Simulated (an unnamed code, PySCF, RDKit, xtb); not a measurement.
**Solving CHLiS2, step by step**

Only the formula CHLiS2 is given. Aim: find the structure of lowest free energy at 298.15 K, then its properties.

Plan: many cheap relaxations first (GFN2-xTB), then density-functional screening, relaxation at B3LYP/6-31G*, vibrations and a final energy. The numbers are computed, not measured.

4 further runs of the same task are left out: 4 set aside as unsound or not needed.

### 1 Drawing up candidates

A program enumerates the bonding patterns with one Lewis structure each (two rings at most, one unusual centre or charged pair), with their diastereomers. O–O, O–halogen and N–halogen bonds and N–N–N chains are not drawn. That gives 20 candidates.

c060 [Li][S]S#C; c066 [Li-]1[C@@H]2S[S@+]12; c138 [Li][CH]=S=S; c191 [Li][C](=S)S; c200 [Li][C]#[SH]=S; c239 S=[C+][Li-][SH]; c260 S=[C]1[Li-][SH+]1; c351 [LiH-][S+]=C=S; c354 [Li][S]C#[SH]; c466 [Li][S]C=S; c509 [Li][S@@]1=CS1; c544 [Li][S](#C)=S; c586 S[C]1=[S+][Li-]1; c598 [Li][CH]1SS1; c602 [Li][C]1=[SH]S1; c647 [Li-]1[C@H]2S[S@+]12; c745 [Li][SH]=C=S; c795 [Li][C]#SS; c796 [Li-]1[S]C=[S+]1; c803 [Li-]1[CH+]S[S]1.

Candidates are built by distance geometry, with a force field where one applies, in up to four conformers (letters a to d). 10 starts with atoms placed at random are added, to find patterns that the rules miss.

### 2 Cheap relaxation of all starts

All 30 starts are relaxed the same way. One of them, c647a (enumerated, embedded by distance geometry and UFF), in full:

File start.xyz:

```xyz
5
c647a
C      0.185657     2.758324    -1.041090
Li    -0.586941     1.438684     0.341985
S      1.897940     3.397281    -0.791592
S      1.197916     1.368457    -1.067105
H     -0.170243     2.892808    -2.094824
```

On the command line:

```sh
$ xtb start.xyz --gfn 2 --opt
```

The program printed, cut to the lines that bear on the results:

```text
* xtb version 6.7.1
[...]
          :  # basis functions                  29          :
[...]
          :  # electrons                        18          :
[...]
          :  Hamiltonian                  GFN2-xTB          :
[...]
          :  net charge                          0          :
          :  unpaired electrons                  0          :
[...]
   *** convergence criteria satisfied after 13 iterations ***
[...]
   *** GEOMETRY OPTIMIZATION CONVERGED AFTER 13 ITERATIONS ***
[...]
   *** convergence criteria satisfied after 3 iterations ***
[...]
         ::                     SUMMARY                     ::
         :::::::::::::::::::::::::::::::::::::::::::::::::::::
         :: total energy              -9.375418273081 Eh    ::
         :: gradient norm              0.000595906980 Eh/a0 ::
         :: HOMO-LUMO gap              2.049403829151 eV    ::
         ::.................................................::
         :: SCC energy                -9.419040795280 Eh    ::
         :: -> isotropic ES            0.041554989592 Eh    ::
         :: -> anisotropic ES         -0.006726352526 Eh    ::
         :: -> anisotropic XC          0.009312568322 Eh    ::
         :: -> dispersion             -0.003297406335 Eh    ::
         :: repulsion energy           0.043622522200 Eh    ::
         :: add. restraining           0.000000000000 Eh    ::
         :: total charge               0.000000000000 e     ::
         :::::::::::::::::::::::::::::::::::::::::::::::::::::
[...]
         9        2.0000           -0.3382745              -9.2049 (HOMO)
        10                         -0.2629603              -7.1555 (LUMO)
[...]
     #   Z          covCN         q      C6AA      α(0)
     1   6          3.624    -0.166    24.235     7.094
     2   3          2.070     0.580    32.641    17.279
     3  16          2.596    -0.223   150.572    20.653
     4  16          2.599    -0.224   150.615    20.656
     5   1          0.924     0.032     2.556     2.500
[...]
     #   Z sym  total        # sym  WBO       # sym  WBO       # sym  WBO
 ---------------------------------------------------------------------------
     1   6      3.497 --     3      0.981     4      0.980     5      0.966
                             2      0.570
     2   3      0.740 --     1      0.570
     3  16      2.203 --     4      1.138     1      0.981
     4  16      2.203 --     3      1.138     1      0.980
     5   1      0.999 --     1      0.966
 ---------------------------------------------------------------------------
[...]
molecular dipole:
                 x           y           z       tot (Debye)
 q only:       -1.747      -0.563       1.607
   full:       -1.309      -0.636       1.662       5.615
molecular quadrupole (traceless):
[...]
          | TOTAL ENERGY               -9.375418273081 Eh   |
          | GRADIENT NORM               0.000595906980 Eh/α |
          | HOMO-LUMO GAP               2.049403829151 eV   |
           -------------------------------------------------
[...]
```

### 3 Distinct minima at GFN2-xTB

30 of the 30 relaxations converged; 14 ended on a minimum already found. 16 distinct structures remain:

```csv
label,start,SMILES after,spin,energy (kcal/mol),note
c796a,drawn,[Li]1[S][CH][S]1 ‡,singlet,0.0,
c354a,drawn and random,[S]1[LiH]2[S][C]12 ‡,singlet,2.0,bonds changed
c009,random,[Li][S]C=S,singlet,19.8,
c803a,drawn,[Li]1[CH][S][S]1 ‡,singlet,32.1,
c066a,drawn and random,[Li][CH]1[S][S]1 ‡,singlet,35.0,bonds changed
c260a,drawn and random,[SH][C]1[Li][S]1 ‡,singlet,40.3,bonds changed
c191a,drawn and random,[SH][C]1[Li][S]1 ‡,singlet,41.6,bonds changed
c001,random,[Li]1[S][C][SH]1 ‡,singlet,46.9,
c161,random,[LiH][C]1[S][S]1 ‡,singlet,51.6,
c060a,drawn,[H]1[C][S]2[S][Li]12 ‡,singlet,52.0,bonds changed
c509a,drawn,[Li]1[S]2[CH][S]12 ‡,singlet,52.4,bonds changed
c544a,drawn,[CH][S]1[Li][S]1 ‡,singlet,54.1,bonds changed
c795a,drawn,[S][C][Li][SH] ‡,singlet,54.9,bonds changed
c239a,drawn,[S][C][Li][SH] ‡,singlet,56.6,
c602a,drawn,[Li]1[C]2[SH][S]12 ‡,singlet,99.6,bonds changed
c200a,drawn,[C]1[Li]2[S][SH]12 ‡,singlet,115.6,bonds changed
```

‡ marks the bonded skeleton alone, with all bonds drawn single: no Lewis structure was assigned that passes a check against the bond lengths.

### 4 Screening with a density functional

A choice of the minima (the low ones first, few conformers of a pattern, up to a cap) and the lowest that fell apart get a single point at r2SCAN-D4/def2-SVP on the tight-binding geometry, and one at HF/STO-3G for comparison. The lowest singlets are also tried as triplets at the same geometry (label ending in t). The first, c796a:

File input.yaml:

```yaml
crystal:
  periodic: [false, false, false]
  atoms:
    - {symbol: C, position_ang: [0.941416, 2.260871, -1.284924]}
    - {symbol: Li, position_ang: [-0.998989, 2.727798, 0.295298]}
    - {symbol: S, position_ang: [-0.586612, 2.071645, -1.916630]}
    - {symbol: S, position_ang: [1.344151, 2.721538, 0.262570]}
    - {symbol: H, position_ang: [1.769786, 2.060927, -1.960034]}
basis:
  gaussian: {orbitals: def2-SVP}
hamiltonian: {xc: {name: r2SCAN}, dispersion: d4}
scf: {lower_state_search: "off"}
```

On the command line:

```sh
$ dft run input.yaml --threads 1 --pin off --max-ram 2610MiB --events-out events.jsonl --progress --plain --runs-dir runs
```

The program printed, cut to the lines that bear on the results:

```text
Warning: RAYON_NUM_THREADS=1 ignored (pool sized by the plan → 1); use --threads N
Functional definition: r2SCAN
  name "r2SCAN"
[...]
762 factors; their error is unknown
[...]
mean field -22920.34882207 eV, -842.3072832406 hartree, gradient 5.0e-6 eV, S^2 0.000000; 0 other end points of the search recorded, 0 dependent functions left out
reference -22920.34884597 eV, -842.3072841189 hartree; 21, 21 occupied and 43, 43 virtual orbitals, 762 factors
Total energy: -22920.37564903 eV, -842.3082691131 hartree
Checks for a lower state left out: stability, starts, cluster_reference, orbital_swaps, neighbouring_geometries, increment
```

Wall time 2.1 s (1 thread of Arm Neoverse V2, shared host).

Relative energies in kcal/mol, each column from its lowest structure that stays in one piece:

```csv
label,SMILES,spin,GFN2-xTB,HF/STO-3G,r2SCAN-D4/def2-SVP
c796a,[Li]1[S][CH][S]1 ‡,singlet,0.0,0.0,0.0
c009,[Li][S]C=S,singlet,19.8,50.7,25.8
c803a,[Li]1[CH][S][S]1 ‡,singlet,32.1,62.5,47.1
c066a,[Li][CH]1[S][S]1 ‡,singlet,35.0,62.3,58.7
c796at,[Li]1[S][CH][S]1 ‡,triplet,–,–,60.9
c354a,[S]1[LiH]2[S][C]12 ‡,singlet,2.0,53.6,64.5
c009t,[Li][S]C=S,triplet,–,–,78.9
c803at,[Li]1[CH][S][S]1 ‡,triplet,–,–,92.1
```

‡ marks the bonded skeleton alone, with all bonds drawn single: no Lewis structure was assigned that passes a check against the bond lengths.

### 5 Relaxing the best candidates

3 candidates are relaxed at B3LYP/6-31G* (chosen among the lowest in one piece). The first, c796a:

File input.yaml:

```yaml
basis:
  gaussian:
    orbitals: 6-31G_st_-spherical.json
crystal:
  periodic: [false, false, false]
  atoms:
    - symbol: C
      position_ang: [0.941416, 2.260871, -1.284924]
    - symbol: Li
      position_ang: [-0.998989, 2.727798, 0.295298]
    - symbol: S
      position_ang: [-0.586612, 2.071645, -1.916630]
    - symbol: S
      position_ang: [1.344151, 2.721538, 0.262570]
    - symbol: H
      position_ang: [1.769786, 2.060927, -1.960034]
hamiltonian:
  xc: {name: B3LYP}
scf:
  lower_state_search: off
relax:
  f_tol: 0.003
```

The basis set 6-31G* is read from a file made from the Basis Set Exchange's data (not shown).

On the command line:

```sh
$ dft run input.yaml --threads 1 --pin off --max-ram 2610MiB --events-out events.jsonl --progress --plain --runs-dir runs
```

The program printed, cut to the lines that bear on the results:

```text
Warning: RAYON_NUM_THREADS=1 ignored (pool sized by the plan → 1); use --threads N
[...]
Functional definition: B3LYP
  name "B3LYP"
[...]
693 factors; integrals over basis functions are off by at most 5.0e-4 eV
[...]
mean field -22930.02939906 eV, -842.6630378833 hartree, gradient 2.3e-6 eV, S^2 0.000000; 0 other end points of the search recorded, 0 dependent functions left out
[...]
reference -22930.02963000 eV, -842.6630463702 hartree; 21, 21 occupied and 45, 45 virtual orbitals, 693 factors
relax step   1: F+E_penalty+E_count = -22930.02939906 eV  Δ(F+E_penalty+E_count) = +0.000e0 eV  max|allowed force component| = 1.152e0 eV/Å  Δτ_max = 0.0000 Å  (13 SCF iters, accepted)
[...]
relax step   6: F+E_penalty+E_count = -22930.07975253 eV  Δ(F+E_penalty+E_count) = -8.256e-6 eV  max|allowed force component| = 3.645e-3 eV/Å  Δτ_max = 0.0015 Å  (13 SCF iters, accepted)
[...]
relax step   7: F+E_penalty+E_count = -22930.07975316 eV  Δ(F+E_penalty+E_count) = -6.301e-7 eV  max|allowed force component| = 6.605e-4 eV/Å  Δτ_max = 0.0003 Å  (8 SCF iters, accepted)
Total energy: -22930.07998544 eV, -842.6648968985 hartree
Atom 0 at     0.930269     2.263472    -1.276074 Å, force     0.000434    -0.000111    -0.000354 eV/Å
Atom 1 at    -0.959987     2.718723     0.263317 Å, force    -0.000024     0.000010     0.000018 eV/Å
Atom 2 at    -0.623216     2.065331    -1.936673 Å, force     0.000038    -0.000062    -0.000199 eV/Å
Atom 3 at     1.359222     2.732463     0.300318 Å, force     0.000211    -0.000003    -0.000000 eV/Å
Atom 4 at     1.763463     2.062791    -1.954608 Å, force    -0.000661     0.000165     0.000535 eV/Å
Dipole moment:    -0.586691     0.141291     0.477793 e Å
Checks for a lower state left out: stability, starts, cluster_reference, orbital_swaps, neighbouring_geometries, increment
```

Wall time 12 s (1 thread of Arm Neoverse V2, shared host).

Energy change by step (eV): 0.0000, -0.0389, -0.0244, -0.0484, -0.0503, -0.0504, -0.0504.

After the run. Bond lengths: C1–S3 1.700 Å, Li2–S3 2.320 Å, C1–S4 1.700 Å, Li2–S4 2.320 Å, C1–H5 1.093 Å. Angles: C1–S3–Li2 74.4°, S3–C1–S4 128.6°, S3–Li2–S4 82.6°, C1–S4–Li2 74.4°, S3–C1–H5 115.7°, S4–C1–H5 115.7°.

### 6 After refinement

```csv
label,spin,r2SCAN-D4/def2-SVP (kcal/mol),"B3LYP/6-31G*, relaxed (kcal/mol)",time
c796a,singlet,0.0,0.0,12 s
c009,singlet,25.8,25.2,22 s
c803a,singlet,47.1,46.5,11 s
```

c796a: Bond lengths: C1–S3 1.700 Å, Li2–S3 2.320 Å, C1–S4 1.700 Å, Li2–S4 2.320 Å, C1–H5 1.093 Å. Angles: C1–S3–Li2 74.4°, S3–C1–S4 128.6°, S3–Li2–S4 82.6°, C1–S4–Li2 74.4°, S3–C1–H5 115.7°, S4–C1–H5 115.7°.

c009: Bond lengths: C1–S3 1.644 Å, C1–S4 1.743 Å, Li2–S4 2.216 Å, C1–H5 1.099 Å. Angles: S3–C1–S4 127.3°, C1–S4–Li2 97.9°, S3–C1–H5 117.5°, S4–C1–H5 115.2°.

c803a: Bond lengths: C1–Li2 2.045 Å, C1–S3 1.643 Å, Li2–S4 2.346 Å, S3–S4 2.074 Å, C1–H5 1.096 Å. Angles: C1–Li2–S4 86.3°, Li2–C1–S3 92.1°, C1–S3–S4 107.6°, Li2–S4–S3 74.0°, Li2–C1–H5 158.5°, S3–C1–H5 109.4°.

### 7 Vibrations and thermal terms

The lowest few in one piece go on as finalists. Harmonic vibrations at B3LYP/6-31G* test each finalist and give the zero-point energy and the thermal terms. The first, c796a:

File input.yaml:

```yaml
crystal:
  periodic: [false, false, false]
  atoms:
    - {symbol: C, position_ang: [0.930269, 2.263472, -1.276074]}
    - {symbol: Li, position_ang: [-0.959987, 2.718723, 0.263317]}
    - {symbol: S, position_ang: [-0.623216, 2.065331, -1.936673]}
    - {symbol: S, position_ang: [1.359222, 2.732463, 0.300318]}
    - {symbol: H, position_ang: [1.763463, 2.062791, -1.954608]}
basis:
  gaussian: {orbitals: 6-31G_st_-spherical.json}
hamiltonian: {xc: {name: B3LYP}}
scf: {lower_state_search: "off"}
phonons: {}
```

The basis set 6-31G* is read from a file made from the Basis Set Exchange's data (not shown).

On the command line:

```sh
$ dft run input.yaml --threads 1 --pin off --max-ram 2610MiB --events-out events.jsonl --progress --plain --runs-dir runs
```

The program printed, cut to the lines that bear on the results:

```text
Warning: RAYON_NUM_THREADS=1 ignored (pool sized by the plan → 1); use --threads N
[... 2 set-up lines as earlier in the session ...]
[...]
693 factors; integrals over basis functions are off by at most 4.4e-4 eV
[...]
mean field -22930.07975317 eV, -842.6648883626 hartree, gradient 3.2e-6 eV, S^2 0.000000; 0 other end points of the search recorded, 0 dependent functions left out
[...]
reference -22930.07998545 eV, -842.6648968988 hartree; 21, 21 occupied and 45, 45 virtual orbitals, 693 factors
[...]
693 factors; integrals over basis functions are off by at most 4.4e-4 eV
mean field -22930.07959806 eV, -842.6648826626 hartree, gradient 3.6e-7 eV, S^2 0.000000; 0 other end points of the search recorded, 0 dependent functions left out
[...]
reference -22930.07983035 eV, -842.6648911989 hartree; 21, 21 occupied and 45, 45 virtual orbitals, 693 factors
[...]
693 factors; integrals over basis functions are off by at most 4.5e-4 eV
[...]
mean field -22930.07973994 eV, -842.6648878764 hartree, gradient 2.8e-6 eV, S^2 0.000000; 0 other end points of the search recorded, 0 dependent functions left out
[...]
reference -22930.07997222 eV, -842.6648964125 hartree; 21, 21 occupied and 45, 45 virtual orbitals, 693 factors
Total energy: -22930.07998545 eV, -842.6648968988 hartree
Atom 0 at     0.930269     2.263472    -1.276074 Å, force     0.000445    -0.000111    -0.000361 eV/Å
Atom 1 at    -0.959987     2.718723     0.263317 Å, force    -0.000024     0.000010     0.000018 eV/Å
Atom 2 at    -0.623216     2.065331    -1.936673 Å, force     0.000029    -0.000063    -0.000199 eV/Å
Atom 3 at     1.359222     2.732463     0.300318 Å, force     0.000211    -0.000002     0.000006 eV/Å
Atom 4 at     1.763463     2.062791    -1.954608 Å, force    -0.000661     0.000165     0.000536 eV/Å
Dipole moment:    -0.586691     0.141291     0.477793 e Å
Vibrations: 153.49 348.86 397.06 462.04 780.36 852.73 982.79 1305.73 3118.59 cm⁻¹, zero-point energy 0.520836 eV
Checks for a lower state left out: stability, starts, cluster_reference, orbital_swaps, neighbouring_geometries, increment
```

Run time: 28 s. Hardware: 1 thread of Arm Neoverse V2, shared host.

### 8 Zero-point energy and free-energy terms

At 298.15 K and 1 atm, ideal gas, rigid rotor and harmonic oscillator:

```csv
label,SMILES,spin,point group,lowest mode (cm⁻¹),zero-point (kcal/mol),G − E (kcal/mol)
c796a,[Li]1[S][CH][S]1 ‡,singlet,C2v,153,12.0,-5.1
c009,[Li][S]C=S,singlet,Cs,73,11.4,-7.1
c803a,[Li]1[CH][S][S]1 ‡,singlet,Cs,190,11.2,-6.2
```

‡ marks the bonded skeleton alone, with all bonds drawn single: no Lewis structure was assigned that passes a check against the bond lengths.

### 9 Energies at the top level

Single points at CCSD(T)/def2-TZVPP on the refined geometries decide the order.

c796a, CCSD(T)/def2-TZVPP:

input.yaml, as its differences from that of step 7:

```diff
@@ -9,5 +9,3 @@
 basis:
-  gaussian: {orbitals: 6-31G_st_-spherical.json}
-hamiltonian: {xc: {name: B3LYP}}
-scf: {lower_state_search: "off"}
-phonons: {}
+  gaussian: {orbitals: def2-TZVPP}
+correlation: {method: ccsd_t, frozen_orbitals: {C: 1, H: 0, Li: 0, S: 5}}
```

On the command line:

```sh
$ dft run input.yaml --threads 1 --pin off --max-ram 2610MiB --events-out events.jsonl --progress --plain --runs-dir runs
```

The program printed, cut to the lines that bear on the results:

```text
Warning: RAYON_NUM_THREADS=1 ignored (pool sized by the plan → 1); use --threads N
Functional definition: HF
  name "HF"
[...]
904 factors; integrals over basis functions are off by at most 9.4e-4 eV
[...]
mean field -22886.13009423 eV, -841.0497681870 hartree, gradient 2.7e-6 eV, S^2 0.000000; 0 other end points of the search recorded, 0 dependent functions left out
11 core orbitals not correlated: weight in the atoms' cores, before any rotation towards them, 1.000 or more for the frozen orbitals, at most 0.000 for the correlated occupied ones
reference -22886.13009423 eV, -841.0497681870 hartree; 10, 10 occupied and 127, 127 virtual orbitals, 904 factors
second order -14.80790455 eV of doubles, -0.00000000 eV of singles
cycle   1  -15.13041648 eV  change   -3.2e-1 eV  update   1.2e-1
[...]
cycle   9  -15.68466104 eV  change   -1.3e-5 eV  update   1.9e-5
perturbative correction -0.86440318 eV, -0.0317662310 hartree
Total energy: -22902.67915846 eV, -841.6579350799 hartree
```

It took 11 s on 1 thread of Arm Neoverse V2, shared host; peak memory 0.65 GiB.

### 10 c009 at CCSD(T)/def2-TZVPP

File input.yaml:

```yaml
crystal:
  periodic: [false, false, false]
  atoms:
    - {symbol: C, position_ang: [0.367429, 0.066668, 0.167615]}
    - {symbol: Li, position_ang: [-2.614879, 0.408266, 0.167937]}
    - {symbol: S, position_ang: [1.999203, -0.061921, 0.016041]}
    - {symbol: S, position_ang: [-0.761470, 0.657817, -1.021395]}
    - {symbol: H, position_ang: [-0.079743, -0.251660, 1.120172]}
basis:
  gaussian:
    orbitals: def2-TZVPP
correlation:
  method: ccsd_t
  frozen_orbitals: {C: 1, H: 0, Li: 0, S: 5}
```

On the command line:

```sh
$ dft run input.yaml --threads 1 --pin off --max-ram 2610MiB --events-out events.jsonl --progress --plain --runs-dir runs
```

The program printed, cut to the lines that bear on the results:

```text
Warning: RAYON_NUM_THREADS=1 ignored (pool sized by the plan → 1); use --threads N
[... 2 set-up lines as earlier in the session ...]
[...]
903 factors; integrals over basis functions are off by at most 9.2e-4 eV
[...]
mean field -22885.05583427 eV, -841.0102898615 hartree, gradient 2.0e-6 eV, S^2 0.000000; 0 other end points of the search recorded, 0 dependent functions left out; unrestricted orbitals would lower it
11 core orbitals not correlated: weight in the atoms' cores, before any rotation towards them, 1.000 or more for the frozen orbitals, at most 0.000 for the correlated occupied ones
reference -22885.05583427 eV, -841.0102898615 hartree; 10, 10 occupied and 127, 127 virtual orbitals, 903 factors
second order -14.83787918 eV of doubles, -0.00000000 eV of singles
cycle   1  -15.15765172 eV  change   -3.2e-1 eV  update   1.1e-1
[...]
cycle  11  -15.71107367 eV  change    1.9e-5 eV  update   1.2e-5
perturbative correction -0.86008392 eV, -0.0316075011 hartree
Total energy: -22901.62699186 eV, -841.6192686705 hartree
```

Run time: 27 s. Hardware: 1 thread of Arm Neoverse V2, shared host; peak memory 0.88 GiB.

For c009, c803a the log finds that unrestricted Hartree-Fock orbitals lie lower, a sign to watch the closed-shell reference there.

### 11 The ranking

Energies in kcal/mol from c796a; G adds the thermal terms to the CCSD(T)/def2-TZVPP energy. The columns left of the relaxed level are at the tight-binding geometries.

```csv
label,SMILES,spin,GFN2-xTB,HF/STO-3G,r2SCAN-D4/def2-SVP,B3LYP/6-31G*,HF/def2-TZVPP,MP2/def2-TZVPP,CCSD(T)/def2-TZVPP,G,share at equilibrium,T1
c796a,[Li]1[S][CH][S]1 ‡,singlet,0.0,0.0,0.0,0.0,0.0,0.0,0.0,0.0,100.0 %,0.020
c009,[Li][S]C=S,singlet,19.8,50.7,25.8,25.2,24.8,24.1,24.3,22.2,< 0.1 %,0.019
c803a,[Li]1[CH][S][S]1 ‡,singlet,32.1,62.5,47.1,46.5,40.7,43.6,39.5,38.4,< 0.1 %,0.029
```

‡ marks the bonded skeleton alone, with all bonds drawn single: no Lewis structure was assigned that passes a check against the bond lengths.

Lowest found: c796a, `[Li]1[S][CH][S]1` ‡, a singlet of point group C2v. Bond lengths: C1–S3 1.700 Å, Li2–S3 2.320 Å, C1–S4 1.700 Å, Li2–S4 2.320 Å, C1–H5 1.093 Å. Angles: C1–S3–Li2 74.4°, S3–C1–S4 128.6°, S3–Li2–S4 82.6°, C1–S4–Li2 74.4°, S3–C1–H5 115.7°, S4–C1–H5 115.7°.

```xyz
5

C     0.9303    2.2635   -1.2761
Li   -0.9600    2.7187    0.2633
S    -0.6232    2.0653   -1.9367
S     1.3592    2.7325    0.3003
H     1.7635    2.0628   -1.9546
```

‡ marks the bonded skeleton alone, with all bonds drawn single: no Lewis structure was assigned that passes a check against the bond lengths.

[end of part 1 of 2]
